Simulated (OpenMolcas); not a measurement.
# M06-2X/aug-pcseg-1 (Cholesky decomposition) run of SiSe (SMILES [Si][Se])

What is the vertical singlet–triplet gap of SiSe at M06-2X/aug-pcseg-1 (Cholesky decomposition)? 

The results are computed with OpenMolcas 26.06.

### Step 1. The molecule

SiSe has 2 atoms, charge 0, and is taken as a singlet. As SMILES, `[Si][Se]`. The coordinates come from a PBE0-D4/def2-TZVP relaxation.

Bond lengths: Si1–Se2 2.062 Å.

### Step 2. The energy at M06-2X/aug-pcseg-1 (Cholesky decomposition)

job.inp

```
&GATEWAY
 BASLIB = $CurrDir
 COORD
 2
 bohr
 Si     0.00000000     0.00000000     0.05941299
 Se     0.00000000     0.00000000     3.95536685
 BASIS = aug-pcseg-1
 GROUP = NoSym

&SEWARD
 MEDIUM

&SCF
 KSDFT = M062X
 PRORBITALS = 1 1
```

The basis set aug-pcseg-1 is read from a file made from the Basis Set Exchange's data (not shown).

Command:

```
export MOLCAS_MEM=1860
pymolcas job.inp > job.log
```

The log of the run:

```text
--- Start Module: gateway ---
[...]
--- Stop Module: gateway /rc=_RC_ALL_IS_WELL_ ---
--- Start Module: seward ---
[...]
      Basis functions           63
--- Stop Module: seward /rc=_RC_ALL_IS_WELL_ ---
[...]
--- Start Module: scf ---
[...]
       Convergence after  10 Iterations
[...]
::    Total KS-DFT energy                           -2690.7832972603
[...]
      Total spin, S                                     0.0000000000
[...]
      Total electronic charge=   48.000000
      Total            charge=   -0.000000
[...]
      Dipole Moment (debye):
      Origin of the operator (angstrom)=    0.0000    0.0000    1.5585
                   X= -1.0748E-13               Y= -4.5084E-12               Z= -1.6643E+00           Total=  1.6643E+00
      Quadrupole Moment (debye*angstrom):
[...]
--- Stop Module: scf /rc=_RC_ALL_IS_WELL_ ---
[...]
```

It took 4.5 s on 1 thread of Arm Neoverse V1, shared host; peak memory 0.093 GiB.

### Step 3. The triplet, same level

job.inp

```
&GATEWAY
BASLIB
$CurrDir
COORD
2
bohr
Si     0.00000000     0.00000000     0.05941299
Se     0.00000000     0.00000000     3.95536685
BASIS
aug-pcseg-1
GROUP
NoSym
&SEWARD
MEDIUM
&SCF
UHF
SPIN
3
KSDFT
M062X
PRORBITALS
1 1
```

The basis set aug-pcseg-1 is read from a file made from the Basis Set Exchange's data (not shown).

Command:

```
export MOLCAS_MEM=1860
pymolcas job.inp > job.log
```

The log of the run:

```text
--- Start Module: gateway ---
[...]
--- Stop Module: gateway /rc=_RC_ALL_IS_WELL_ ---
--- Start Module: seward ---
[...]
      Basis functions           63
--- Stop Module: seward /rc=_RC_ALL_IS_WELL_ ---
[...]
--- Start Module: scf ---
[...]
       Convergence after  21 Iterations
[...]
::    Total KS-DFT energy                           -2690.6668407366
[...]
      Total spin, S                                     1.0047558565
[...]
      Total electronic charge=   48.000000
      Total            charge=   -0.000000
[...]
      Dipole Moment (debye):
      Origin of the operator (angstrom)=    0.0000    0.0000    1.5585
                   X=  3.0995E-13               Y= -2.4776E-12               Z= -1.9400E+00           Total=  1.9400E+00
      Quadrupole Moment (debye*angstrom):
[...]
--- Stop Module: scf /rc=_RC_ALL_IS_WELL_ ---
[...]
```

Wall time 9.6 s (1 thread of Arm Neoverse V1, shared host); peak memory 0.093 GiB.

### Step 4. What came out

Level: M06-2X/aug-pcseg-1 (Cholesky decomposition).

| quantity | value |
| --- | --- |
| singlet: total energy | -2690.78330 Eh |
| singlet: dipole moment | 1.66 D |
| singlet: HOMO energy | -8.87 eV |
| singlet: LUMO energy | -1.78 eV |
| singlet: HOMO–LUMO gap | 7.09 eV |
| triplet: total energy | -2690.66684 Eh |
| triplet: dipole moment | 1.94 D |
| triplet: HOMO energy (highest over α and β) | -5.71 eV |
| triplet: LUMO energy (lowest over α and β) | -4.76 eV |
| triplet: ⟨S²⟩ | 2.014 |
| vertical energy of the triplet above the singlet | 3.169 eV |

In words: At this shape the triplet lies 3.17 eV (306 kJ/mol) above the singlet.
